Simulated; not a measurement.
# CaTi2: one candidate structure, part 2 of 3

Where does CaTi2 go from the start given, TbCd2 type (P6/mmm, No. 191)?

DFT PBE, scalar-relativistic, plane waves, PAW. The steps go on from the part before.

## 3. Coarse relaxation

Input file input.yaml:

```yaml
crystal:
  lattice:
    - [4.4316948044, 0.0, 0.0]
    - [-2.2158474022, 3.8379602824, 0.0]
    - [0.0, 0.0, 3.1170954723]
  atoms:
    - { symbol: Ca, position: [0.0, 0.0, 0.0] }
    - { symbol: Ti, position: [0.3333333333, 0.6666666667, 0.5] }
    - { symbol: Ti, position: [0.6666666667, 0.3333333333, 0.5] }
basis:
  ecutwfc: 420
kpoints:
  mp_grid: { grid: [6, 6, 6] }
hamiltonian:
  xc: pbe
scf:
  occupations: { method: gaussian, width: 0.1 }
  lower_state_search: "off"
output:
  forces: true
  stress: true
  eigenvalues: true
relax:
  adjacent_minimum: "off"
  f_tol: 0.04
  max_steps: 70
  cell: { stress_tol: 0.4 }
```

On the command line:

```sh
$ dft run input.yaml --threads 1 --pin off --max-ram 2560MiB --backend cpu --events-out ev --progress --plain --runs-dir out
```

The log of the run:

```text
Warning: RAYON_NUM_THREADS=1 ignored (pool sized by the plan → 1); use --threads N
Engine: dft, x86_64-unknown-linux-gnu
Pseudopotentials: kind: paw
Pseudopotential: Ca, paw, valence charge 10, recommended cutoff 420 eV (normal), Ca.paw
Pseudopotential: Ti, paw, valence charge 12, recommended cutoff 420 eV (normal), Ti.paw
Functional definition: PBE
  parameter kappa = 0.804
  parameter beta = 0.06672455060314922
  exchange = pbe_x(kappa = kappa, mu = beta*pi^2/3)
  correlation = pbe_c(beta = beta)
Crystal: 3 atoms, lattice volume = 53.018 Å³
Basis set: ecut = 420 eV, 1037 PW (Γ), exchange–correlation on 60×60×48 points (8 copies of the dense FFT grid, shifted against one another)
Bands: 21, of which v1, the nominal top of the filled ones, is band 17 counted from 1 (16 counted from 0)
Symmetry: 24 space group operations
Space group: P6/mmm (ITA 191), of the structure as read, at distance tolerance 3.8e-5 Å
k-points: 28 of 216
Non-local potential: Ca, projectors of the file, l = 0: 3, l = 1: 2, l = 2: 2
Non-local potential: Ti, projectors of the file, l = 0: 3, l = 1: 2, l = 2: 3, l = 3: 1
PAW form: soft (Blöchl's): semilocal exchange-correlation on the pseudo side does not see the compensation charge
PAW one-centre angular grid: Ca, 110 points (default); XC on 64 Gauss nodes
PAW one-centre angular grid: Ti, 590 points (default); XC on 64 Gauss nodes
Initial density: superposition of atomic densities (neutral atoms: chi_scale 0, normalization atom), corrected by the library's trained network
Initial wavefunctions: pseudopotential atomic-orbital guess
Functional: x = pbe(κ = 0.804, μ = 0.2195149727645171), c = pbe(β = 0.06672455060314922)
SCF iter   1: F=—  HF=-6813.572973 eV  |F-HF|=—  |Δ(HF+E_count)|=         —  Δρ=6.10e-3  dr2=1.80e-2  ethr=1.77e-3  ⟨swp⟩=5.1  Hψ=2828  notcnv=0
preconditioner: auto → none  [metal: Δε(μ)=0.055 eV  Ē_g=2.437 eV  σ=0.100 eV  W_gap=0.30  n_scr=8 (ndim 8)  ℏωp=16.1 eV  f_vac=0.000  D(μ)=5.16/eV (n_scr^D=58)  sad-step TF]
SCF iter   2: F=—  HF=-6813.570792 eV  |F-HF|=—  |Δ(HF+E_count)|=   2.18e-3  Δρ=3.52e-3  dr2=6.40e-3  ethr=5.31e-5  ⟨swp⟩=1.0  Hψ=813  notcnv=0
SCF iter   3: F=—  HF=-6813.570033 eV  |F-HF|=—  |Δ(HF+E_count)|=   7.59e-4  Δρ=5.65e-4  dr2=1.48e-4  ethr=1.88e-5  ⟨swp⟩=2.0  Hψ=726  notcnv=0
SCF iter   4: F=—  HF=-6813.569995 eV  |F-HF|=—  |Δ(HF+E_count)|=   3.70e-5  Δρ=1.48e-4  dr2=1.22e-5  ethr=4.34e-7  ⟨swp⟩=2.5  Hψ=1074  notcnv=0
SCF iter   5: F=—  HF=-6813.570011 eV  |F-HF|=—  |Δ(HF+E_count)|=   1.53e-5  Δρ=3.50e-5  dr2=6.34e-7  ethr=3.59e-8  ⟨swp⟩=2.0  Hψ=717  notcnv=0
SCF iter   6: F=—  HF=-6813.570011 eV  |F-HF|=—  |Δ(HF+E_count)|=   2.92e-8  Δρ=1.73e-5  dr2=2.23e-7  ethr=2.94e-10  ⟨swp⟩=5.1  Hψ=2430  notcnv=0
SCF iter   7: F=-6813.570011 eV  HF=-6813.570011 eV  |F-HF|=8.40e-9  |Δ(HF+E_count)|=   3.69e-8  Δρ=3.42e-6  dr2=1.05e-8  ethr=2.94e-10  ⟨swp⟩=4.3  Hψ=1939  notcnv=0
SCF 1 converged in 7 iterations: F = -6813.570011 eV  dr2 = 1.05e-8
relax step   1: F+E_penalty+E_count = -6813.57001073 eV  Δ(F+E_penalty+E_count) = +0.000e0 eV  max|allowed force component| = 3.207e-16 eV/Å  Δτ_max = 0.0000 Å  P = +20.121 GPa  Ω = 53.018 Å³  (7 SCF iters, dr2 threshold 1.00e-7 eV, accepted)
Crystal: 3 atoms, lattice volume = 60.037 Å³
Basis set: ecut = 420 eV, 1193 PW (Γ), exchange–correlation on 60×60×48 points (8 copies of the dense FFT grid, shifted against one another)
Initial density: handed on by an earlier stage of this run
Initial wavefunctions: those handed on with the density
iter 1 solved again at ethr=3.77e-5 eV; its pass at ethr=3.10e-3 eV (dr2=1.28e-2 eV) is discarded
SCF iter   1: F=—  HF=-6814.202347 eV  |F-HF|=—  |Δ(HF+E_count)|=         —  Δρ=4.12e-3  dr2=1.38e-2  ethr=3.77e-5  ⟨swp⟩=1.0  Hψ=3499  notcnv=0
preconditioner: auto → none  [metal: Δε(μ)=0.016 eV  Ē_g=2.191 eV  σ=0.100 eV  W_gap=0.09  n_scr=8 (ndim 8)  ℏωp=15.2 eV  f_vac=0.000  D(μ)=5.99/eV (n_scr^D=82)]
SCF iter   2: F=—  HF=-6814.201619 eV  |F-HF|=—  |Δ(HF+E_count)|=   7.28e-4  Δρ=2.16e-3  dr2=2.63e-3  ethr=3.77e-5  ⟨swp⟩=2.0  Hψ=741  notcnv=0
SCF iter   3: F=—  HF=-6814.201663 eV  |F-HF|=—  |Δ(HF+E_count)|=   4.41e-5  Δρ=8.59e-4  dr2=1.96e-4  ethr=7.73e-6  ⟨swp⟩=2.0  Hψ=730  notcnv=0
SCF iter   4: F=—  HF=-6814.201827 eV  |F-HF|=—  |Δ(HF+E_count)|=   1.64e-4  Δρ=2.46e-4  dr2=2.67e-5  ethr=5.76e-7  ⟨swp⟩=2.0  Hψ=732  notcnv=0
SCF iter   5: F=—  HF=-6814.201840 eV  |F-HF|=—  |Δ(HF+E_count)|=   1.29e-5  Δρ=3.98e-5  dr2=4.97e-7  ethr=7.85e-8  ⟨swp⟩=2.0  Hψ=1010  notcnv=0
SCF iter   6: F=-6814.201840 eV  HF=-6814.201840 eV  |F-HF|=1.60e-8  |Δ(HF+E_count)|=   2.44e-7  Δρ=1.25e-5  dr2=5.57e-8  ethr=8.82e-10  ⟨swp⟩=5.2  Hψ=2356  notcnv=0
SCF 2 converged in 6 iterations: F = -6814.201840 eV  dr2 = 5.57e-8
relax step   2: F+E_penalty+E_count = -6814.20184019 eV  Δ(F+E_penalty+E_count) = -6.318e-1 eV  max|allowed force component| = 2.961e-16 eV/Å  Δτ_max = 0.0000 Å  P = +7.854 GPa  Ω = 60.037 Å³  energy of the carried Pulay correction = -5.814e-4 eV  (6 SCF iters, dr2 threshold 3.00e-7 eV, accepted)
Crystal: 3 atoms, lattice volume = 64.775 Å³
Basis set: ecut = 420 eV, 1265 PW (Γ), exchange–correlation on 60×60×48 points (8 copies of the dense FFT grid, shifted against one another)
iter 1 solved again at ethr=4.99e-5 eV; its pass at ethr=3.10e-3 eV (dr2=1.70e-2 eV) is discarded
SCF iter   1: F=—  HF=-6814.404146 eV  |F-HF|=—  |Δ(HF+E_count)|=         —  Δρ=4.28e-3  dr2=1.73e-2  ethr=4.99e-5  ⟨swp⟩=1.4  Hψ=3871  notcnv=0
preconditioner: auto → none  [metal: Δε(μ)=0.020 eV  Ē_g=2.073 eV  σ=0.100 eV  W_gap=0.11  n_scr=8 (ndim 8)  ℏωp=14.6 eV  f_vac=0.000  D(μ)=7.27/eV (n_scr^D=112)]
SCF iter   2: F=—  HF=-6814.402322 eV  |F-HF|=—  |Δ(HF+E_count)|=   1.82e-3  Δρ=2.24e-3  dr2=4.21e-3  ethr=4.99e-5  ⟨swp⟩=2.0  Hψ=737  notcnv=0
SCF iter   3: F=—  HF=-6814.401752 eV  |F-HF|=—  |Δ(HF+E_count)|=   5.69e-4  Δρ=9.03e-4  dr2=1.79e-4  ethr=1.24e-5  ⟨swp⟩=2.0  Hψ=731  notcnv=0
SCF iter   4: F=—  HF=-6814.401798 eV  |F-HF|=—  |Δ(HF+E_count)|=   4.54e-5  Δρ=2.43e-4  dr2=3.54e-5  ethr=5.27e-7  ⟨swp⟩=2.0  Hψ=736  notcnv=0
SCF iter   5: F=—  HF=-6814.401805 eV  |F-HF|=—  |Δ(HF+E_count)|=   6.91e-6  Δρ=3.72e-5  dr2=7.56e-7  ethr=1.04e-7  ⟨swp⟩=2.0  Hψ=734  notcnv=0
SCF iter   6: F=-6814.401805 eV  HF=-6814.401805 eV  |F-HF|=6.00e-9  |Δ(HF+E_count)|=   1.62e-7  Δρ=1.11e-5  dr2=5.11e-8  ethr=8.82e-10  ⟨swp⟩=5.5  Hψ=2663  notcnv=0
SCF 3 converged in 6 iterations: F = -6814.401805 eV  dr2 = 5.11e-8
relax step   3: F+E_penalty+E_count = -6814.40180499 eV  Δ(F+E_penalty+E_count) = -2.000e-1 eV  max|allowed force component| = 1.480e-16 eV/Å  Δτ_max = 0.0000 Å  P = +1.711 GPa  Ω = 64.775 Å³  energy of the carried Pulay correction = -9.425e-4 eV  (6 SCF iters, dr2 threshold 3.00e-7 eV, accepted)
Crystal: 3 atoms, lattice volume = 66.307 Å³
Basis set: ecut = 420 eV, 1301 PW (Γ), exchange–correlation on 60×60×48 points (8 copies of the dense FFT grid, shifted against one another)
iter 1 solved again at ethr=7.16e-6 eV; its pass at ethr=3.10e-3 eV (dr2=2.44e-3 eV) is discarded
SCF iter   1: F=—  HF=-6814.411675 eV  |F-HF|=—  |Δ(HF+E_count)|=         —  Δρ=1.41e-3  dr2=2.54e-3  ethr=7.16e-6  ⟨swp⟩=2.0  Hψ=3485  notcnv=0
preconditioner: auto → none  [metal: Δε(μ)=0.024 eV  Ē_g=2.039 eV  σ=0.100 eV  W_gap=0.13  n_scr=8 (ndim 8)  ℏωp=14.4 eV  f_vac=0.000  D(μ)=7.63/eV (n_scr^D=112)]
SCF iter   2: F=—  HF=-6814.411375 eV  |F-HF|=—  |Δ(HF+E_count)|=   2.99e-4  Δρ=7.38e-4  dr2=6.35e-4  ethr=7.16e-6  ⟨swp⟩=2.0  Hψ=739  notcnv=0
SCF iter   3: F=—  HF=-6814.411266 eV  |F-HF|=—  |Δ(HF+E_count)|=   1.10e-4  Δρ=2.06e-4  dr2=1.05e-5  ethr=1.87e-6  ⟨swp⟩=2.0  Hψ=729  notcnv=0
SCF iter   4: F=—  HF=-6814.411163 eV  |F-HF|=—  |Δ(HF+E_count)|=   1.03e-4  Δρ=3.90e-5  dr2=7.79e-7  ethr=3.10e-8  ⟨swp⟩=2.0  Hψ=948  notcnv=0
iter 5 did not close the SCF: its close was put off for the readings that it lacked (scf_convergence_deferred on its scf_iter line)
SCF iter   5: F=-6814.411163 eV  HF=-6814.411163 eV  |F-HF|=3.47e-9  |Δ(HF+E_count)|=   2.38e-7  Δρ=8.37e-6  dr2=3.66e-8  ethr=2.29e-9  ⟨swp⟩=2.0  Hψ=734  notcnv=0
SCF iter   6: F=-6814.411163 eV  HF=-6814.411163 eV  |F-HF|=5.78e-9  |Δ(HF+E_count)|=   9.58e-9  Δρ=3.75e-6  dr2=8.54e-9  ethr=1.08e-10  ⟨swp⟩=2.0  Hψ=1800  notcnv=0
SCF 4 converged in 6 iterations: F = -6814.411163 eV  dr2 = 8.54e-9
relax step   4: F+E_penalty+E_count = -6814.41116307 eV  Δ(F+E_penalty+E_count) = -9.358e-3 eV  max|allowed force component| = 8.635e-17 eV/Å  Δτ_max = 0.0000 Å  P = +0.165 GPa  Ω = 66.307 Å³  energy of the carried Pulay correction = -1.051e-3 eV  (6 SCF iters, dr2 threshold 3.00e-7 eV, accepted)
Basis set: ecut = 420 eV, 1301 PW (Γ), exchange–correlation on 72×72×48 points (8 copies of the dense FFT grid, shifted against one another)
Initial wavefunctions: pseudopotential atomic-orbital guess (no wavefunctions were taken with the density)
iter 1 solved again at ethr=1.96e-7 eV; its pass at ethr=3.10e-3 eV (dr2=6.65e-5 eV) is discarded
SCF iter   1: F=—  HF=-6814.423163 eV  |F-HF|=—  |Δ(HF+E_count)|=         —  Δρ=6.53e-4  dr2=3.08e-5  ethr=1.96e-7  ⟨swp⟩=2.5  Hψ=4177  notcnv=0
preconditioner: auto → none  [metal: Δε(μ)=0.007 eV  Ē_g=2.044 eV  σ=0.100 eV  W_gap=0.04  n_scr=8 (ndim 8)  ℏωp=14.4 eV  f_vac=0.000  D(μ)=7.59/eV (n_scr^D=112)]
SCF iter   2: F=—  HF=-6814.423463 eV  |F-HF|=—  |Δ(HF+E_count)|=   3.01e-4  Δρ=3.17e-4  dr2=1.17e-5  ethr=9.05e-8  ⟨swp⟩=2.0  Hψ=1077  notcnv=0
SCF iter   3: F=—  HF=-6814.423567 eV  |F-HF|=—  |Δ(HF+E_count)|=   1.04e-4  Δρ=1.15e-4  dr2=1.52e-5  ethr=3.44e-8  ⟨swp⟩=2.0  Hψ=742  notcnv=0
SCF iter   4: F=—  HF=-6814.423569 eV  |F-HF|=—  |Δ(HF+E_count)|=   1.88e-6  Δρ=2.47e-5  dr2=4.46e-7  ethr=3.44e-8  ⟨swp⟩=2.0  Hψ=739  notcnv=0
SCF iter   5: F=—  HF=-6814.423567 eV  |F-HF|=—  |Δ(HF+E_count)|=   2.76e-6  Δρ=7.00e-6  dr2=1.10e-8  ethr=1.31e-9  ⟨swp⟩=2.0  Hψ=771  notcnv=0
SCF iter   6: F=-6814.423567 eV  HF=-6814.423567 eV  |F-HF|=1.09e-11  |Δ(HF+E_count)|=   2.37e-8  Δρ=1.97e-6  dr2=1.80e-9  ethr=5.65e-12  ⟨swp⟩=4.0  Hψ=1821  notcnv=0
SCF 5 converged in 6 iterations: F = -6814.423567 eV  dr2 = 1.80e-9
relax step   5: F+E_penalty+E_count = -6814.42356658 eV  Δ(F+E_penalty+E_count) = -1.240e-2 eV  max|allowed force component| = 2.159e-16 eV/Å  Δτ_max = 0.0000 Å  P = +0.611 GPa  Ω = 66.307 Å³  stress off target by 8.03e-1 GPa  SCF on the basis re-selected at this cell (its energy is not comparable with the rows above)  (6 SCF iters)
basis re-selected at this cell: Δ(F+E_penalty+E_count) = -1.240e-2 eV, ΔP = +0.446 GPa vs the last step (what re-selecting the basis moved, of the pressure what is left beyond the Pulay correction that the steps carried, after the strain that the cell walked since its last selection, with what the two solves' SCF thresholds leave and, on support functions, any second-order correction that the steps lacked; it is no measure of the basis error at this ecutwfc). The dense FFT grid was sized anew with the basis: this SCF ran on 36×36×24 points, the steps before it on 30×30×24, so part of this shift can come from that change (see relax.cell in the input reference). This SCF's stress stands 8.03e-1 GPa from its target on what of the cell is left free (relax.cell.stress_tol is 4.00e-1 GPa) and its largest allowed force component is 2.16e-16 eV/Å (relax.f_tol is 4.00e-2 eV/Å): not within both, so this SCF does not close the relaxation
Crystal: 3 atoms, lattice volume = 66.902 Å³
Basis set: ecut = 420 eV, 1337 PW (Γ), exchange–correlation on 72×72×48 points (8 copies of the dense FFT grid, shifted against one another)
iter 1 solved again at ethr=9.54e-7 eV; its pass at ethr=3.10e-3 eV (dr2=3.24e-4 eV) is discarded
SCF iter   1: F=—  HF=-6814.425388 eV  |F-HF|=—  |Δ(HF+E_count)|=         —  Δρ=6.07e-4  dr2=4.44e-4  ethr=9.54e-7  ⟨swp⟩=2.0  Hψ=3414  notcnv=0
preconditioner: auto → none  [metal: Δε(μ)=0.013 eV  Ē_g=2.029 eV  σ=0.100 eV  W_gap=0.07  n_scr=8 (ndim 8)  ℏωp=14.4 eV  f_vac=0.000  D(μ)=7.85/eV (n_scr^D=112)]
SCF iter   2: F=—  HF=-6814.425338 eV  |F-HF|=—  |Δ(HF+E_count)|=   4.94e-5  Δρ=3.23e-4  dr2=1.20e-4  ethr=9.54e-7  ⟨swp⟩=2.0  Hψ=740  notcnv=0
SCF iter   3: F=—  HF=-6814.425323 eV  |F-HF|=—  |Δ(HF+E_count)|=   1.49e-5  Δρ=8.62e-5  dr2=1.88e-6  ethr=3.54e-7  ⟨swp⟩=2.0  Hψ=733  notcnv=0
SCF iter   4: F=—  HF=-6814.425325 eV  |F-HF|=—  |Δ(HF+E_count)|=   1.84e-6  Δρ=2.56e-5  dr2=3.71e-7  ethr=5.53e-9  ⟨swp⟩=2.0  Hψ=811  notcnv=0
iter 5 did not close the SCF: its close was put off for the readings that it lacked (scf_convergence_deferred on its scf_iter line)
SCF iter   5: F=-6814.425325 eV  HF=-6814.425325 eV  |F-HF|=2.33e-9  |Δ(HF+E_count)|=   3.83e-8  Δρ=3.57e-6  dr2=7.03e-9  ethr=1.09e-9  ⟨swp⟩=2.0  Hψ=1013  notcnv=0
SCF iter   6: F=-6814.425325 eV  HF=-6814.425325 eV  |F-HF|=3.85e-10  |Δ(HF+E_count)|=  3.17e-10  Δρ=1.49e-6  dr2=9.57e-10  ethr=2.07e-11  ⟨swp⟩=1.2  Hψ=1724  notcnv=0
SCF 6 converged in 6 iterations: F = -6814.425325 eV  dr2 = 9.57e-10
relax step   6: F+E_penalty+E_count = -6814.42532527 eV  Δ(F+E_penalty+E_count) = -1.759e-3 eV  max|allowed force component| = 2.282e-16 eV/Å  Δτ_max = 0.0000 Å  P = +0.085 GPa  Ω = 66.902 Å³  energy of the carried Pulay correction = -3.314e-5 eV  (6 SCF iters, dr2 threshold 3.00e-7 eV, accepted)
iter 1 solved again at ethr=6.54e-8 eV; its pass at ethr=3.10e-3 eV (dr2=2.22e-5 eV) is discarded
SCF iter   1: F=—  HF=-6814.425329 eV  |F-HF|=—  |Δ(HF+E_count)|=         —  Δρ=9.71e-5  dr2=1.35e-7  ethr=6.54e-8  ⟨swp⟩=2.9  Hψ=4305  notcnv=0
preconditioner: auto → none  [metal: Δε(μ)=0.016 eV  Ē_g=2.031 eV  σ=0.100 eV  W_gap=0.09  n_scr=8 (ndim 8)  ℏωp=14.4 eV  f_vac=0.000  D(μ)=7.84/eV (n_scr^D=112)]
SCF iter   2: F=—  HF=-6814.425348 eV  |F-HF|=—  |Δ(HF+E_count)|=   1.99e-5  Δρ=4.85e-5  dr2=3.37e-8  ethr=3.98e-10  ⟨swp⟩=1.6  Hψ=625  notcnv=0
iter 3 did not close the SCF: its close was put off for the readings that it lacked (scf_convergence_deferred on its scf_iter line)
SCF iter   3: F=-6814.425355 eV  HF=-6814.425355 eV  |F-HF|=3.09e-11  |Δ(HF+E_count)|=   6.21e-6  Δρ=5.91e-7  dr2=2.39e-10  ethr=9.90e-11  ⟨swp⟩=2.1  Hψ=711  notcnv=0
iter 4 did not close the SCF: its close was put off for the readings that it lacked (scf_convergence_deferred on its scf_iter line)
SCF iter   4: F=-6814.425355 eV  HF=-6814.425355 eV  |F-HF|=1.00e-11  |Δ(HF+E_count)|=  1.00e-11  Δρ=2.31e-7  dr2=4.49e-11  ethr=1.00e-12  ⟨swp⟩=2.0  Hψ=962  notcnv=0
iter 5 did not close the SCF: its close was put off for the readings that it lacked (scf_convergence_deferred on its scf_iter line)
SCF iter   5: F=-6814.425355 eV  HF=-6814.425355 eV  |F-HF|=2.73e-12  |Δ(HF+E_count)|=  1.73e-11  Δρ=7.47e-8  dr2=3.45e-12  ethr=1.00e-12  ⟨swp⟩=1.2  Hψ=594  notcnv=0
SCF iter   6: F=-6814.425355 eV  HF=-6814.425355 eV  |F-HF|=1.82e-12  |Δ(HF+E_count)|=  9.09e-13  Δρ=2.94e-8  dr2=5.83e-13  ethr=1.00e-12  ⟨swp⟩=1.1  Hψ=1300  notcnv=0
SCF 7 converged in 6 iterations: F = -6814.425355 eV  dr2 = 5.83e-13
relax step   7: F+E_penalty+E_count = -6814.42535471 eV  Δ(F+E_penalty+E_count) = -2.944e-5 eV  max|allowed force component| = 2.035e-16 eV/Å  Δτ_max = 0.0000 Å  P = +0.082 GPa  Ω = 66.902 Å³  stress off target by 1.25e-1 GPa  SCF on the basis re-selected at this cell (its energy is not comparable with the rows above)  (6 SCF iters)
basis re-selected at this cell: Δ(F+E_penalty+E_count) = -2.944e-5 eV, ΔP = -0.002 GPa vs the last step (what re-selecting the basis moved, of the pressure what is left beyond the Pulay correction that the steps carried, after the strain that the cell walked since its last selection, with what the two solves' SCF thresholds leave and, on support functions, any second-order correction that the steps lacked; it is no measure of the basis error at this ecutwfc). This SCF's stress stands 1.25e-1 GPa from its target on what of the cell is left free (relax.cell.stress_tol is 4.00e-1 GPa) and its largest allowed force component is 2.04e-16 eV/Å (relax.f_tol is 4.00e-2 eV/Å): within both
SCF converged after 6 iterations
Free energy (F): -6814.425355 eV
Harris-Foulkes:  -6814.425355 eV  (|F-HF|=1.82e-12)
Internal energy: -6814.386173 eV  (E = F + TS)
E sigma→0 (E₀):  -6814.405764 eV
Entropy (-TS):   -0.039182 eV (-13.061 meV/atom)
Fermi energy:    9.852758 eV
--- Per-component energies (eV) ---
  E_band       = -503.821584
  E_kinetic    = 822.120249
  E_local      = -2589.697069  (includes V_loc(G=0)·N_el)
  E_nonlocal   = 83.407728
  E_hartree    = 1000.418645
  E_xc         = -330.382360
  E_vxc        = -412.659239  (∫ρ·V_xc dr)
  E_paw        = -2954.530682  (= ΣΔE_a)
  E_vpaw       = -407.830774  (= ΣTr[D̂ρ^β])
  E_aug_tail   = 0.000228  (compensation charges beyond the density's cutoff)
  E_ewald      = -2845.722912
  E_smearing   = -0.039182  (= −TS)
  E_closure    = -0.000000  (closes the sum)
  Σ components = -6814.425355   (vs F -6814.425355, Δ=0.00e0)
--- Forces (eV/Å), atoms counted from 1 ---
  atom   1  Ca     0.00000000     0.00000000     0.00000000
  atom   2  Ti     0.00000000     0.00000000     0.00000000
  atom   3  Ti     0.00000000    -0.00000000     0.00000000
  max |Σ_I F_I| component: 9.25e-17 eV/Å
--- Stress (GPa, compression-positive) ---
        0.124543       0.000000       0.000000
        0.000000       0.124543      -0.000000
        0.000000      -0.000000      -0.002032
  P = ⅓ Tr σ = 0.0824 GPa (0.824 kbar)
--- Band table (eV; the first three rows and the last of 28) ---
  k-point 0: bands = ["-46.8683", "-46.7909", "-30.0407", "-23.2134", "-23.2134", "-23.1026", "-23.0406", "-22.9335", "-22.9335", "-11.1085", "-11.1085", "-10.9060", "4.8409", "8.9613", "9.8372", "9.8372", "9.8433", "9.8433", "10.0780", "11.3164", "11.3164"]
  k-point 1: bands = ["-46.8648", "-46.7877", "-30.0251", "-23.2090", "-23.2090", "-23.1408", "-23.0752", "-22.9302", "-22.9302", "-11.0909", "-11.0909", "-11.0519", "5.3272", "9.1816", "9.6115", "9.6115", "9.7515", "9.7515", "10.6305", "10.9626", "10.9626"]
  k-point 2: bands = ["-46.8578", "-46.7813", "-29.9937", "-23.2167", "-23.2000", "-23.2000", "-23.1437", "-22.9235", "-22.9235", "-11.3331", "-11.0553", "-11.0553", "6.6162", "9.1381", "9.1381", "9.3244", "9.5660", "9.5660", "10.8335", "10.8335", "11.3828"]
  k-point 27: bands = ["-46.8163", "-46.8163", "-29.9770", "-23.2319", "-23.2170", "-23.2170", "-23.0588", "-23.0588", "-22.8843", "-11.4617", "-11.0430", "-11.0430", "8.4171", "9.2102", "9.2102", "9.3477", "9.3477", "9.4115", "10.8982", "10.8982", "11.7823"]
--- Relaxed structure (5 steps of the walk, 5 accepted, 2 SCFs on fresh bases) ---
  F+E_penalty+E_count = -6814.42535471 eV   max|allowed force component| = 2.035e-16 eV/Å   (the final SCF, on the basis selected at the relaxed cell)
  cell:  # Å, volume = 66.9018 Å³
    - [4.931132837261173, 0.0, 0.0]
    - [-2.4655664186305866, 4.270486306503812, 0.0]
    - [0.0, 0.0, 3.1769740600798975]
  atoms:
    - { symbol: Ca, position: [1.8265622270778666e-34, 7.076316450129897e-35, 0.0] }
    - { symbol: Ti, position: [0.33333333333333337, 0.6666666666666667, 0.49999999999999994] }
    - { symbol: Ti, position: [0.6666666666666665, 0.33333333333333337, 0.49999999999999994] }
```

It took 44 s on 1 thread of AMD EPYC (Zen 3), shared host; peak memory 0.38 GiB.

The steps of the relaxation:

| step | energy from step 1 (eV/cell) | largest force component (eV/Å) | pressure (GPa) | volume (Å³) |
| --- | --- | --- | --- | --- |
| 1 | 0.0000 | 0.0000 | 20.12 | 53.02 |
| 2 | -0.6318 | 0.0000 | 7.85 | 60.04 |
| 3 | -0.8318 | 0.0000 | 1.71 | 64.78 |
| 4 | -0.8412 | 0.0000 | 0.17 | 66.31 |
| 5 | -0.8536 | 0.0000 | 0.61 | 66.31 |
| 6 | -0.8553 | 0.0000 | 0.08 | 66.90 |
| 7 | -0.8553 | 0.0000 | 0.08 | 66.90 |

Step 1 is the start. Steps 5, 7 each repeat the geometry before them on a plane-wave basis chosen anew, so the energy can jump there without any move.

|  | before | after | change |
| --- | --- | --- | --- |
| a (Å) | 4.432 | 4.931 | +11.3 % |
| b (Å) | 4.432 | 4.931 | +11.3 % |
| c (Å) | 3.117 | 3.177 | +1.9 % |
| volume (Å³/atom) | 17.67 | 22.30 | +26.2 % |
| shortest distance (Å) | 2.559 | 2.847 | +11.3 % |
| space group (0.01 Å) | P6/mmm | P6/mmm | same |

The run keeps the 24 symmetry operations of the start, so it could not have lowered the symmetry.

(Part 2 of 3 ends here.)
